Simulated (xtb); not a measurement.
**C3H4ClSi (SMILES C#C[Si](C)Cl) at GFN1-xTB**

What is the solvation energy at fixed shape (ALPB, aniline) of C3H4ClSi at GFN1-xTB? 

Program for the calculation: xtb 6.7.1.

2 further runs of the same task are left out: 1 that didn't finish, 1 set aside as unsound or not needed.

**1. The system as given**

C3H4ClSi: 9 atoms, total charge 0, spin state doublet. As SMILES, `C#C[Si](C)Cl`.

Bond lengths: C1–C2 1.207 Å, C2–Si3 1.835 Å, Si3–C4 1.898 Å, Si3–Cl5 2.048 Å, C1–H6 1.052 Å, C4–H7 1.086 Å, C4–H8 0.925 Å, C4–H9 1.085 Å. Some angles: C1–C2–Si3 171.2°, C2–Si3–C4 113.2°, C2–Si3–Cl5 110.3°, C4–Si3–Cl5 110.6°, C2–C1–H6 176.5°, Si3–C4–H7 111.4°, Si3–C4–H8 110.2°, Si3–C4–H9 111.1°, H7–C4–H8 107.8°, H7–C4–H9 108.2°.

**2. Energy and forces at GFN1-xTB**

Contents of .CHRG:

```
0
```

Contents of .UHF:

```
1
```

Contents of detailed.inp:

```
$scc
   maxiterations=50
   broydamp=0.6
$end
```

Contents of geom.xyz:

```xyz
9
C3H4ClSi
C     -0.717479     1.712213    -1.892262
C     -0.154868     1.029944    -1.070538
Si     0.826440    -0.130442    -0.041416
C     -0.225432    -1.092130     1.212689
Cl     2.342196     0.867271     0.906915
H     -1.238935     2.335831    -2.560714
H      0.370497    -1.823768     1.750743
H     -0.591459    -0.512278     1.834107
H     -1.039451    -1.614353     0.720743
```

Started as:

```sh
xtb --grad --gfn1 --input detailed.inp -- geom.xyz > run.log 2> xtb.err
```

Output:

```text
* xtb version 6.7.1
[...]
[WARNING] Please study the warnings concerning your input carefully
-1- prog_main_parseArguments: The use of '--gfn1' is discouraged, please use '--gfn 1' next time
########################################################################
[...]
          :  # basis functions                  40          :
[...]
          :  # electrons                        27          :
[...]
          :  Hamiltonian                  GFN1-xTB          :
[...]
          :  net charge                          0          :
          :  unpaired electrons                  1          :
[...]
   *** convergence criteria satisfied after 10 iterations ***
[...]
         ::                     SUMMARY                     ::
         :::::::::::::::::::::::::::::::::::::::::::::::::::::
         :: total energy             -14.503597013674 Eh    ::
         :: gradient norm              0.248921320834 Eh/a0 ::
         :: HOMO-LUMO gap              2.171580139899 eV    ::
         ::.................................................::
         :: SCC energy               -14.758370894794 Eh    ::
         :: -> electrostatic           0.001881480210 Eh    ::
         :: repulsion energy           0.258362036641 Eh    ::
         :: dispersion energy         -0.003588155520 Eh    ::
         :: halogen bond corr.         0.000000000000 Eh    ::
         :: add. restraining           0.000000000000 Eh    ::
         :: total charge               0.000000000000 e     ::
         :::::::::::::::::::::::::::::::::::::::::::::::::::::
[...]
        14        1.0000           -0.3154803              -8.5847 (HOMO)
        15                         -0.2356762              -6.4131 (LUMO)
[...]
     #   Z sym  total        # sym  WBO       # sym  WBO       # sym  WBO
 ---------------------------------------------------------------------------
     1   6      3.979 --     2      2.765     6      0.979     3      0.191
     2   6      3.940 --     1      2.765     3      1.103
     3  14      3.882 --     5      1.400     2      1.103     4      1.033
                             1      0.191
     4   6      3.961 --     3      1.033     9      0.947     8      0.946
                             7      0.943
     5  17      1.493 --     3      1.400
     6   1      0.995 --     1      0.979
     7   1      1.008 --     4      0.943
     8   1      0.999 --     4      0.946
     9   1      1.005 --     4      0.947
 ---------------------------------------------------------------------------
[...]
          | TOTAL ENERGY              -14.503597013674 Eh   |
          | GRADIENT NORM               0.248921320834 Eh/α |
          | HOMO-LUMO GAP               2.171580139899 eV   |
           -------------------------------------------------
[...]
```

Standard error:

```text
normal termination of xtb
```

Run time: 0.027 s. Hardware: 1 thread of Arm Neoverse V1, shared host.

**3. Energy and gradient at GFN1-xTB (ALPB aniline)**

Contents of xtb.inp:

```
$chrg 0
$spin 1
$scc
   broydamp=0.6
$end
```

Contents of start.xyz:

```xyz
9
start
C     -0.71747900     1.71221300    -1.89226200
C     -0.15486800     1.02994400    -1.07053800
Si     0.82644000    -0.13044200    -0.04141600
C     -0.22543200    -1.09213000     1.21268900
Cl     2.34219600     0.86727100     0.90691500
H     -1.23893500     2.33583100    -2.56071400
H      0.37049700    -1.82376800     1.75074300
H     -0.59145900    -0.51227800     1.83410700
H     -1.03945100    -1.61435300     0.72074300
```

Started as:

```sh
xtb start.xyz --grad --gfn 1 --iterations 50 -I xtb.inp --alpb aniline > run.log 2> xtb.err
```

Output (excerpt; [...] marks lines left out):

```text
* xtb version 6.7.1
[...]
      * Solvation model:               ALPB
        Solvent                        aniline
[...]
        Solvent mass                       9.3130E+01 g/mol
[...]
          :  # basis functions                  40          :
[...]
          :  # electrons                        27          :
[...]
          :  Hamiltonian                  GFN1-xTB          :
[...]
          :  net charge                          0          :
          :  unpaired electrons                  1          :
[...]
   *** convergence criteria satisfied after 11 iterations ***
[...]
         ::                     SUMMARY                     ::
         :::::::::::::::::::::::::::::::::::::::::::::::::::::
         :: total energy             -14.509264644506 Eh    ::
         :: w/o Gsasa/hb/shift       -14.504424915040 Eh    ::
         :: gradient norm              0.248918884580 Eh/a0 ::
         :: HOMO-LUMO gap              2.166722596025 eV    ::
         ::.................................................::
         :: SCC energy               -14.764038525626 Eh    ::
         :: -> electrostatic           0.002242990249 Eh    ::
         :: -> Gsolv                  -0.005797548159 Eh    ::
         ::    -> Gelec               -0.000957818693 Eh    ::
         ::    -> Gsasa               -0.007663740060 Eh    ::
         ::    -> Ghb                 -0.000247816667 Eh    ::
         ::    -> Gshift               0.003071827262 Eh    ::
         :: repulsion energy           0.258362036641 Eh    ::
         :: dispersion energy         -0.003588155520 Eh    ::
         :: halogen bond corr.         0.000000000000 Eh    ::
[...]
        14        1.0000           -0.3170483              -8.6273 (HOMO)
        15                         -0.2374228              -6.4606 (LUMO)
[...]
          | TOTAL ENERGY              -14.509264644506 Eh   |
          | GRADIENT NORM               0.248918884580 Eh/α |
          | HOMO-LUMO GAP               2.166722596025 eV   |
           -------------------------------------------------
[...]
```

Standard error:

```text
normal termination of xtb
```

Run time: 0.027 s. Hardware: 1 thread of Arm Neoverse V1, shared host.

**4. Outcome**

At GFN1-xTB:

```
                                        quantity         value
                         gas phase: total energy  -14.50360 Eh
                        gas phase: dipole moment        1.91 D
          gas phase: HOMO energy (partly filled)      -8.58 eV
                          gas phase: LUMO energy      -6.41 eV
                    gas phase: dispersion energy  -9.42 kJ/mol
             gas phase: largest force on an atom    9.397 eV/Å
                     ALPB, aniline: total energy  -14.50926 Eh
                    ALPB, aniline: dipole moment        2.07 D
      ALPB, aniline: HOMO energy (partly filled)      -8.63 eV
                      ALPB, aniline: LUMO energy      -6.46 eV
                ALPB, aniline: dispersion energy  -9.42 kJ/mol
       ALPB, aniline: solvent term in the energy  -15.2 kJ/mol
         ALPB, aniline: largest force on an atom    9.392 eV/Å
energy change from gas to solvent at fixed shape     -0.154 eV
```

What this shows: The solvent model (ALPB, aniline) lowers the energy by 0.15 eV (−14.9 kJ/mol) at the same shape. Mulliken charges (ALPB, aniline) run from -0.19 on C4 to +0.22 on Si3.
